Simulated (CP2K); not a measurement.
# CH5Ge (SMILES [CH3][GeH2]): U-revPBE-D3(BJ)/TZV2P-MOLOPT-PBE-GTH (core potential)

What is the vertical doublet–quartet gap of CH5Ge at U-revPBE-D3(BJ)/TZV2P-MOLOPT-PBE-GTH (core potential)? 

Program for the calculation: CP2K 2026.2.

## 1. The structure to begin with

CH5Ge has 7 atoms, charge 0, and is taken as a doublet. SMILES: `[CH3][GeH2]`. The shape is that of a PBE0-D4/def2-TZVP optimisation.

Bond lengths: C1–Ge2 1.960 Å, C1–H3 1.090 Å, C1–H4 1.090 Å, C1–H5 1.093 Å, Ge2–H6 1.546 Å, Ge2–H7 1.546 Å. Angles: C1–Ge2–H6 111.3°, C1–Ge2–H7 111.3°, Ge2–C1–H3 110.3°, Ge2–C1–H4 110.3°, Ge2–C1–H5 109.7°, H6–Ge2–H7 109.5°, H3–C1–H4 109.0°, H3–C1–H5 108.8°, H4–C1–H5 108.8°.

## 2. A single-point energy at U-revPBE-D3(BJ)/TZV2P-MOLOPT-PBE-GTH (core potential)

run.inp reads:

```
&GLOBAL
  PROJECT run
  RUN_TYPE ENERGY
  PRINT_LEVEL MEDIUM
&END GLOBAL

&FORCE_EVAL
  METHOD QS
  &DFT
    BASIS_SET_FILE_NAME BASIS_MOLOPT_UZH
    POTENTIAL_FILE_NAME POTENTIAL_UZH
    CHARGE 0
    MULTIPLICITY 2
    LSD T
    &QS
      METHOD GPW
      EPS_DEFAULT 1.0E-10
    &END QS
    &MGRID
      CUTOFF 400
      REL_CUTOFF 50
      NGRIDS 4
    &END MGRID
    &POISSON
      PERIODIC NONE
      POISSON_SOLVER MULTIPOLE
    &END POISSON
    &SCF
      SCF_GUESS ATOMIC
      EPS_SCF 1.0E-05
      MAX_SCF 40
      &OT ON
        MINIMIZER DIIS
        PRECONDITIONER FULL_ALL
      &END OT
      &OUTER_SCF
        EPS_SCF 1.0E-05
        MAX_SCF 2
      &END OUTER_SCF
    &END SCF
    &XC
      &XC_FUNCTIONAL
        &PBE
          PARAMETRIZATION REVPBE
        &END PBE
      &END XC_FUNCTIONAL
      &VDW_POTENTIAL
        POTENTIAL_TYPE PAIR_POTENTIAL
        &PAIR_POTENTIAL
          TYPE DFTD3(BJ)
          PARAMETER_FILE_NAME dftd3.dat
          REFERENCE_FUNCTIONAL revPBE
          R_CUTOFF 15
        &END PAIR_POTENTIAL
      &END VDW_POTENTIAL
    &END XC
    &PRINT
      &MOMENTS
        PERIODIC F
        REFERENCE COM
        MAX_MOMENT 1
      &END MOMENTS
      &MO_CUBES
        NLUMO 2
        NHOMO -1
        WRITE_CUBE F
      &END MO_CUBES
      &HIRSHFELD OFF
      &END HIRSHFELD
    &END PRINT
  &END DFT
  &SUBSYS
    &CELL
      ABC [angstrom] 9.9 10.5 8.9
      PERIODIC NONE
    &END CELL
    &COORD
      UNIT bohr
      C     -0.4678962    -1.5293554    -0.3900395
      Ge     0.7483315     1.5586461     1.2528884
      H     -2.1792322    -2.2041766     0.5363043
      H      0.9696185    -3.0010741    -0.2966870
      H     -0.8942184    -1.1402607    -2.3727401
      H     -1.2719747     3.6675805     1.1738979
      H      3.2110226     2.5203277     0.0100155
    &END COORD
    &TOPOLOGY
      &CENTER_COORDINATES
      &END CENTER_COORDINATES
    &END TOPOLOGY
    &KIND C
      BASIS_SET TZV2P-MOLOPT-PBE-GTH-q4
      POTENTIAL GTH-PBE-q4
    &END KIND
    &KIND Ge
      BASIS_SET TZV2P-MOLOPT-PBE-GTH-q4
      POTENTIAL GTH-PBE-q4
    &END KIND
    &KIND H
      BASIS_SET TZV2P-MOLOPT-PBE-GTH-q1
      POTENTIAL GTH-PBE-q1
    &END KIND
  &END SUBSYS
&END FORCE_EVAL
```

Started as:

```sh
$ OMP_NUM_THREADS=1 cp2k.psmp -i run.inp > run.out 2>&1
```

Standard output:

```text
CP2K| version string:                                       CP2K version 2026.2
[...]
 GLOBAL| Method name                                                        CP2K
[...]
 GLOBAL| Run type                                                         ENERGY
[...]
 DFT| Spin unrestricted (spin-polarized) Kohn-Sham calculation               UKS
 DFT| Multiplicity                                                             2
[...]
 DFT| Charge                                                                   0
[...]
 FUNCTIONAL| PBE:
[...]
 QS| Method:                                                                 GPW
[...]
 QS| Density cutoff [a.u.]:                                                200.0
[...]
 QS| Relative density cutoff [a.u.]:                                        25.0
[...]
                             - Atoms:                                          7
[...]
                             - Spherical basis functions:                    128
[...]
 Number of electrons:                                                          7
[...]
     1 OT DIIS     0.15E+00    2.9     0.07563134       -11.4577016620 -1.15E+01
[...]
    15 OT DIIS     0.15E+00    3.3     0.00000796       -12.5455567624 -1.03E-07
  *** SCF run converged in    15 steps ***
[...]
  Overlap energy of the core charge distribution:               0.00000207344817
  Self energy of the core charge distribution:                -28.71474147594922
  Core Hamiltonian energy:                                      8.59013622797860
  Hartree energy:                                              12.27084762521026
  Exchange-correlation energy:                                 -4.68256000380669
  Dispersion energy:                                           -0.00924120931808
  Total energy:                                               -12.54555676243696
[...]
                     Mulliken Population Analysis
 #  Atom  Element  Kind  Atomic population (alpha,beta) Net charge  Spin moment
       1     C        1         2.051856     2.010976    -0.062831     0.040880
       2     Ge       2         2.332414     1.478253     0.189332     0.854161
       3     H        3         0.485642     0.492479     0.021879    -0.006836
       4     H        3         0.485513     0.492353     0.022134    -0.006840
       5     H        3         0.502426     0.475821     0.021753     0.026605
       6     H        3         0.571244     0.525174    -0.096418     0.046071
       7     H        3         0.570905     0.524945    -0.095850     0.045960
 # Total charge and spin        7.000000     6.000000    -0.000000     1.000000
[...]
  Dipole moment [Debye]
    X= -0.2935398E+00 Y= -0.7663964E+00 Z= -0.4067685E+00  Total=      0.9159638
[...]
 WARNING : did not converge in ot_eigensolver
 number of iterations          299  exceeded maximum
 current gradient / target gradient   1.6411848882127964E-004  /    1.0000000000000001E-005
[...]
 HOMO - LUMO gap [eV] :    4.588806
 ENERGY| Total FORCE_EVAL ( QS ) energy [hartree]            -12.545556762436963
[...]
```

It took 55 s on 1 thread of Intel Xeon at 2.70GHz, shared host; peak memory 0.95 GiB.

## 3. The quartet, same level

qs.inp reads:

```
&GLOBAL
  PROJECT_NAME qs
  RUN_TYPE ENERGY
  PRINT_LEVEL MEDIUM
&END GLOBAL
&FORCE_EVAL
  METHOD QS
  &DFT
    BASIS_SET_FILE_NAME BASIS_MOLOPT_UZH
    POTENTIAL_FILE_NAME POTENTIAL_UZH
    CHARGE 0
    MULTIPLICITY 4
    LSD T
    # Quickstep
    &QS
      METHOD GPW
      EPS_DEFAULT 1.0E-10
    &END QS
    # plane-wave cutoff in Ry
    &MGRID
      CUTOFF 400
      REL_CUTOFF 50
      NGRIDS 4
    &END MGRID
    # no periodic images
    &POISSON
      PERIODIC NONE
      POISSON_SOLVER MULTIPOLE
    &END POISSON
    # self-consistent field
    &SCF
      SCF_GUESS ATOMIC
      EPS_SCF 1.0E-05
      MAX_SCF 40
      &OT ON
        MINIMIZER DIIS
        PRECONDITIONER FULL_ALL
      &END OT
      &OUTER_SCF
        EPS_SCF 1.0E-05
        MAX_SCF 2
      &END OUTER_SCF
    &END SCF
    # functional
    &XC
      &XC_FUNCTIONAL
        &PBE
          PARAMETRIZATION REVPBE
        &END PBE
      &END XC_FUNCTIONAL
      &VDW_POTENTIAL
        POTENTIAL_TYPE PAIR_POTENTIAL
        &PAIR_POTENTIAL
          TYPE DFTD3(BJ)
          PARAMETER_FILE_NAME dftd3.dat
          REFERENCE_FUNCTIONAL revPBE
          R_CUTOFF 15
        &END PAIR_POTENTIAL
      &END VDW_POTENTIAL
    &END XC
    &PRINT
      &MOMENTS
        PERIODIC F
        REFERENCE COM
        MAX_MOMENT 1
      &END MOMENTS
      &MO_CUBES
        NLUMO 2
        NHOMO -1
        WRITE_CUBE F
      &END MO_CUBES
      &HIRSHFELD OFF
      &END HIRSHFELD
    &END PRINT
  &END DFT
  # structure
  &SUBSYS
    &CELL
      ABC [angstrom] 9.9 10.5 8.9
      PERIODIC NONE
    &END CELL
    &COORD
      C      4.429400     4.264350     4.539900
      Ge     5.073000     5.898450     5.409300
      H      3.523800     3.907250     5.030100
      H      5.190100     3.485550     4.589300
      H      4.203800     4.470250     3.490700
      H      4.003900     7.014450     5.367500
      H      6.376200     6.407350     4.751600
    &END COORD
    &KIND C
      BASIS_SET TZV2P-MOLOPT-PBE-GTH-q4
      POTENTIAL GTH-PBE-q4
    &END KIND
    &KIND Ge
      BASIS_SET TZV2P-MOLOPT-PBE-GTH-q4
      POTENTIAL GTH-PBE-q4
    &END KIND
    &KIND H
      BASIS_SET TZV2P-MOLOPT-PBE-GTH-q1
      POTENTIAL GTH-PBE-q1
    &END KIND
  &END SUBSYS
&END FORCE_EVAL
```

Started as:

```sh
$ OMP_NUM_THREADS=1 cp2k.psmp -i qs.inp -o qs.out
```

Standard output:

```text
CP2K| version string:                                       CP2K version 2026.2
[...]
 GLOBAL| Method name                                                        CP2K
[...]
 GLOBAL| Run type                                                         ENERGY
[...]
 DFT| Spin unrestricted (spin-polarized) Kohn-Sham calculation               UKS
 DFT| Multiplicity                                                             4
[...]
 DFT| Charge                                                                   0
[...]
 FUNCTIONAL| PBE:
[...]
 QS| Method:                                                                 GPW
[...]
 QS| Density cutoff [a.u.]:                                                200.0
[...]
 QS| Relative density cutoff [a.u.]:                                        25.0
[...]
                             - Atoms:                                          7
[...]
                             - Spherical basis functions:                    128
[...]
 Number of electrons:                                                          8
[...]
     1 OT DIIS     0.15E+00    3.0     0.07725581       -11.1970324232 -1.12E+01
[...]
    30 OT DIIS     0.15E+00    3.2     0.00000928       -12.2608362040 -1.02E-07
  *** SCF run converged in    30 steps ***
[...]
  Overlap energy of the core charge distribution:               0.00000207344832
  Self energy of the core charge distribution:                -28.71474147594922
  Core Hamiltonian energy:                                      8.76772785938707
  Hartree energy:                                              12.34597218648488
  Exchange-correlation energy:                                 -4.65055563801659
  Dispersion energy:                                           -0.00924120931084
  Total energy:                                               -12.26083620395638
[...]
                     Mulliken Population Analysis
 #  Atom  Element  Kind  Atomic population (alpha,beta) Net charge  Spin moment
       1     C        1         2.188720     1.940879    -0.129599     0.247841
       2     Ge       2         2.808069     1.144585     0.047346     1.663484
       3     H        3         0.478060     0.490099     0.031841    -0.012039
       4     H        3         0.492537     0.448195     0.059268     0.044342
       5     H        3         0.480035     0.469607     0.050358     0.010428
       6     H        3         0.881542     0.118507    -0.000049     0.763035
       7     H        3         0.671037     0.388128    -0.059164     0.282909
 # Total charge and spin        8.000000     5.000000    -0.000000     3.000000
[...]
  Dipole moment [Debye]
    X= -0.1066098E+01 Y= -0.1033191E+01 Z= -0.6353551E+00  Total=      1.6148450
[...]
 WARNING : did not converge in ot_eigensolver
 number of iterations          299  exceeded maximum
 current gradient / target gradient   8.8417209303699403E-005  /    1.0000000000000001E-005
[...]
 HOMO - LUMO gap [eV] :    0.417886
 ENERGY| Total FORCE_EVAL ( QS ) energy [hartree]            -12.260836203956384
[...]
```

Wall time 1.9 min (1 thread of Intel Xeon at 2.70GHz, shared host); peak memory 0.95 GiB.

## 4. Summary of results

At U-revPBE-D3(BJ)/TZV2P-MOLOPT-PBE-GTH (core potential):

```
                                        quantity          value
                           doublet: total energy   -12.54556 Eh
                          doublet: dipole moment         0.92 D
     doublet: HOMO energy (highest over α and β)       -4.78 eV
      doublet: LUMO energy (lowest over α and β)       -2.97 eV
                      doublet: dispersion energy  -24.26 kJ/mol
                                   doublet: ⟨S²⟩          0.752
                           quartet: total energy   -12.26084 Eh
                          quartet: dipole moment         1.61 D
     quartet: HOMO energy (highest over α and β)       -0.60 eV
                      quartet: dispersion energy  -24.26 kJ/mol
                                   quartet: ⟨S²⟩          3.753
vertical energy of the quartet above the doublet       7.748 eV
```

**Reading.** At this shape the quartet lies 7.75 eV (179 kcal/mol) above the doublet.
